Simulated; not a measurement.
# TlBr: stress in a strained cell

TlBr is deformed so: z strained by +1 % at fixed volume. What stress and forces result, by LAPW, PAW and all-electron datasets made for the crystal?

The COD entry's cell or inner coordinates are ideal or old and differ from later refinements, so a difference from it is no clean test against experiment.

Computed with an electronic-structure code (DFT PBE, scalar-relativistic, unless a step's input says otherwise).

**1. The system as given**

It takes space group Pm-3m (No. 221, cubic). The conventional cell has a = 3.970 Å, b = 3.970 Å, c = 3.970 Å, α = 90.00°, β = 90.00°, γ = 90.00°. Tl (site symmetry m-3m) has 8 Br at 3.44 Å as nearest neighbours. Around Br (site symmetry m-3m) lie 8 Tl at 3.44 Å.

As a file:

```
CELL_PARAMETERS angstrom
3.97000 0.00000 0.00000
0.00000 3.97000 0.00000
0.00000 0.00000 3.97000
ATOMIC_POSITIONS crystal
Tl 0.00000 0.00000 0.00000
Br 0.50000 0.50000 0.50000
```

Atoms are numbered in the order of the input: Tl1, Br2.

**2. After the deformation**

Space group Pm-3m before, P4/mmm after.

**3. All-electron LAPW**

Input file input.yaml:

```yaml
crystal:
  lattice:
    - [3.9502976451, 0.0, 0.0]
    - [0.0, 3.9502976451, 0.0]
    - [0.0, 0.0, 4.0097]
  atoms:
    - { symbol: Tl, position: [0.0, 0.0, 0.0] }
    - { symbol: Br, position: [0.5, 0.5, 0.5] }
kpoints:
  mp_grid: { grid: [6, 6, 6] }
scf:
  occupations: { method: fermi_dirac, width: 0.01 }
hamiltonian:
  xc: pbe
  pseudopotentials: { kind: all_electron, lapw: { basis_error: 0.001 } }
output:
  forces: true
  stress: true
  eigenvalues: true
```

**4. PAW on the default files**

Edit input.yaml of step 3 so:

```diff
@@ -14,3 +14,3 @@
   xc: pbe
-  pseudopotentials: { kind: all_electron, lapw: { basis_error: 0.001 } }
+  pseudopotentials: { kind: paw }
 output:
@@ -19 +19,2 @@
   eigenvalues: true
+  efg: { contact_densities: true }
```

**5. Datasets made for this crystal**

Edit input.yaml of step 4 so:

```diff
@@ -14,3 +14,3 @@
   xc: pbe
-  pseudopotentials: { kind: paw }
+  pseudopotentials: { kind: all_electron, datasets: crystal }
 output:
```

(Steps that only read results are left out.)

Before running it: what results should come out? Wanted: pressure; largest shear or deviatoric stress.

**Answer**, as computed:

| quantity | value |
| --- | --- |
| pressure | LAPW 1.44, PAW 1.43, crystal datasets 1.44 GPa |
| largest shear or deviatoric stress (LAPW) | 0.25 GPa |

In words: The largest part of the stress beyond the pressure is 0.25 GPa in size, in the zz component; the atoms are carried along and not relaxed. No run of the undeformed cell stands beside it, so the pressure and stress hold what the given cell had before the change. PAW: stress within 0.01 GPa of LAPW. Crystal datasets: stress within 0.01 GPa of LAPW. Spin-orbit coupling is left out, though the cell holds Tl.

Timing: 3 timed runs behind this (inputs of 2 atoms) needed 2.3 to 5.4 s of wall time each, on one thread (processor not recorded). The program was a development build.
